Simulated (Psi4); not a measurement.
**SnH2F2 (SMILES [F][SnH2][F]) at M06-2X/def2-QZVPP (density fitting, core potential, sweep point 6)**

What is the vertical singlet–triplet gap of SnH2F2 at M06-2X/def2-QZVPP (density fitting, core potential, sweep point 6)? 

The calculation is run with Psi4 1.11.

### 1 The structure to begin with

The species is SnH2F2 (5 atoms), meant as a singlet with charge 0. SMILES: `[F][SnH2][F]`. The coordinates come from a PBE0-D4/def2-TZVP relaxation.

Bond lengths: F1–Sn2 1.909 Å, Sn2–F3 1.909 Å, Sn2–H4 1.692 Å, Sn2–H5 1.692 Å. Angles: F1–Sn2–F3 103.3°, F1–Sn2–H4 107.1°, F1–Sn2–H5 107.1°, F3–Sn2–H4 107.1°, F3–Sn2–H5 107.1°, H4–Sn2–H5 123.6°.

### 2 The energy at M06-2X/def2-QZVPP (density fitting, core potential, sweep point 6)

Input file job.py:

```python
import psi4

psi4.set_memory(1600000000)
psi4.set_num_threads(1)
psi4.set_output_file('f2h2sn.out', False)

m = psi4.geometry("""
0 1
F     -0.64912092    -0.67330942     3.29076907
Sn     0.24358570    -0.13832795    -0.16289439
F     -2.32663080     2.09891881    -1.34624089
H     -0.16516206    -2.92359529    -1.68015550
H      2.99181440     1.49685206    -0.17952398
units bohr
symmetry c1
""")

psi4.set_options({
    'basis': 'def2-QZVPP',
    'puream': True,
    'scf_type': 'df',
    'dft_radial_points': 99,
    'dft_spherical_points': 590,
})

e, wfn = psi4.energy('m06-2x', molecule=m, return_wfn=True)
print('E =', round(e, 9))
```

Launch:

```
python job.py
```

f2h2sn.out:

```text
[...]
    !!!  WARNING: ECP capability is in beta. Please check occupations closely.  !!!
[...]
  Running in c1 symmetry.
[...]
  Nuclear repulsion =  144.609737176078340
[...]
  Multiplicity = 1
[...]
  Nalpha       = 21
  Nbeta        = 21
[...]
    Number of basis functions: 256
[...]
   @DF-RKS iter   1:  -415.02222315008299   -1.70724e+00   2.97991e-03 ADIIS/DIIS
[...]
   @DF-RKS iter   8:  -415.21259515907229   -7.04287e-08   7.59760e-07 DIIS
[...]
    Orbital Energies [Eh]
    ---------------------
    Doubly Occupied:
       1A    -25.201088     2A    -25.201065     3A     -5.377603
       4A     -3.693574     5A     -3.692909     6A     -3.690335
       7A     -1.305055     8A     -1.295601     9A     -1.205105
      10A     -1.203275    11A     -1.200832    12A     -1.191612
      13A     -1.173794    14A     -0.621434    15A     -0.516417
      16A     -0.511444    17A     -0.508942    18A     -0.489507
      19A     -0.481449    20A     -0.460715    21A     -0.412977
[...]
  @DF-RKS Final Energy:  -415.21259515907229
   => Energetics <=
    Nuclear Repulsion Energy =            144.6097371760783403
    One-Electron Energy =                -945.0039602038707471
    Two-Electron Energy =                 404.3550403372030360
    DFT Exchange-Correlation Energy =     -19.1734124684830078
    Empirical Dispersion Energy =           0.0000000000000000
    VV10 Nonlocal Energy =                  0.0000000000000000
    Total Energy =                       -415.2125951590722934
[...]
 Multipole Moments:
 ------------------------------------------------------------------------------------
     Multipole            Electronic (a.u.)      Nuclear  (a.u.)        Total (a.u.)
 ------------------------------------------------------------------------------------
 L = 1.  Multiply by 2.5417464519 to convert [e a0] to [Debye]
 Dipole X            :         13.2491917          -12.1669827            1.0822090
 Dipole Y            :         -6.5128384            5.9808578           -0.5319806
 Dipole Z            :         -8.6860781            7.9766790           -0.7093991
 Magnitude           :                                                    1.3990807
[...]
```

The script printed:

```text
E = -415.212595159
```

Wall time 31 s (1 thread of Intel Xeon 6975P-C (Granite Rapids), shared host); peak memory 1.3 GiB.

### 3 The triplet at the same level

Input file run.py:

```python
import psi4

psi4.set_memory(1600000000)
psi4.set_num_threads(1)
psi4.set_output_file('psi4.out', False)

m = psi4.geometry("""
0 3
F     -0.64912092    -0.67330942     3.29076907
Sn     0.24358570    -0.13832795    -0.16289439
F     -2.32663080     2.09891881    -1.34624089
H     -0.16516206    -2.92359529    -1.68015550
H      2.99181440     1.49685206    -0.17952398
units au
symmetry c1
""")

psi4.set_options({
    'reference': 'uks',
    'puream': True,
    'scf_type': 'df',
    'dft_radial_points': 99,
    'dft_spherical_points': 590,
    'maxiter': 100,
})

energy_value = psi4.energy("m06-2x/def2-QZVPP", molecule=m)
print('E =', round(energy_value, 9))
```

Launch:

```
python run.py
```

psi4.out:

```text
[...]
    !!!  WARNING: ECP capability is in beta. Please check occupations closely.  !!!
[...]
  Running in c1 symmetry.
[...]
  Nuclear repulsion =  144.609737176078340
[...]
  Multiplicity = 3
[...]
  Nalpha       = 22
  Nbeta        = 20
[...]
    Number of basis functions: 256
[...]
   @DF-UKS iter   1:  -414.68531517206168   -1.37033e+00   3.33890e-03 ADIIS/DIIS
[...]
   @DF-UKS iter  23:  -414.95667007745283   -3.41731e-07   2.77519e-07 DIIS
[...]
   @S^2 Observed:                2.008181537E+00
[...]
    Orbital Energies [Eh]
    ---------------------
    Alpha Occupied:
       1A    -25.209490     2A    -25.209341     3A     -5.378744
       4A     -3.698216     5A     -3.688822     6A     -3.688462
       7A     -1.311883     8A     -1.304926     9A     -1.211841
      10A     -1.205509    11A     -1.204734    12A     -1.196370
      13A     -1.172810    14A     -0.658711    15A     -0.540565
      16A     -0.528386    17A     -0.528073    18A     -0.501446
      19A     -0.491466    20A     -0.489377    21A     -0.478515
      22A     -0.169248
    Alpha Virtual:
      23A     -0.020743    24A     -0.012615    25A      0.040442
[...]
  @DF-UKS Final Energy:  -414.95667007745283
   => Energetics <=
    Nuclear Repulsion Energy =            144.6097371760783403
    One-Electron Energy =                -944.5717104460942437
    Two-Electron Energy =                 404.1710174870211745
    DFT Exchange-Correlation Energy =     -19.1657142944580698
    Empirical Dispersion Energy =           0.0000000000000000
    VV10 Nonlocal Energy =                  0.0000000000000000
    Total Energy =                       -414.9566700774528272
  UHF NO Occupations:
  HONO-2 :   20  A 1.9973127
  HONO-1 :   21  A 1.0000000
[...]
 Multipole Moments:
 ------------------------------------------------------------------------------------
     Multipole            Electronic (a.u.)      Nuclear  (a.u.)        Total (a.u.)
 ------------------------------------------------------------------------------------
 L = 1.  Multiply by 2.5417464519 to convert [e a0] to [Debye]
 Dipole X            :         13.0994487          -12.1669827            0.9324660
 Dipole Y            :         -6.4392858            5.9808578           -0.4584280
 Dipole Z            :         -8.5855186            7.9766790           -0.6088397
 Magnitude           :                                                    1.2042985
[...]
```

Standard output:

```text
E = -414.956670077
```

Run time: 2.1 min. Hardware: 1 thread of Intel Xeon 6975P-C (Granite Rapids), shared host; peak memory 1.3 GiB.

### 4 Results

At M06-2X/def2-QZVPP (density fitting, core potential, sweep point 6):

| quantity | value |
| --- | --- |
| singlet: total energy | -415.21260 Eh |
| singlet: dipole moment | 3.56 D |
| singlet: HOMO energy | -11.24 eV |
| singlet: LUMO energy | -0.39 eV |
| singlet: HOMO–LUMO gap | 10.85 eV |
| triplet: total energy | -414.95667 Eh |
| triplet: dipole moment | 3.06 D |
| triplet: HOMO energy (highest over α and β) | -4.61 eV |
| triplet: ⟨S²⟩ | 2.008 |
| vertical energy of the triplet above the singlet | 6.964 eV |

What this shows: At this shape the triplet lies 6.96 eV (672 kJ/mol) above the singlet.
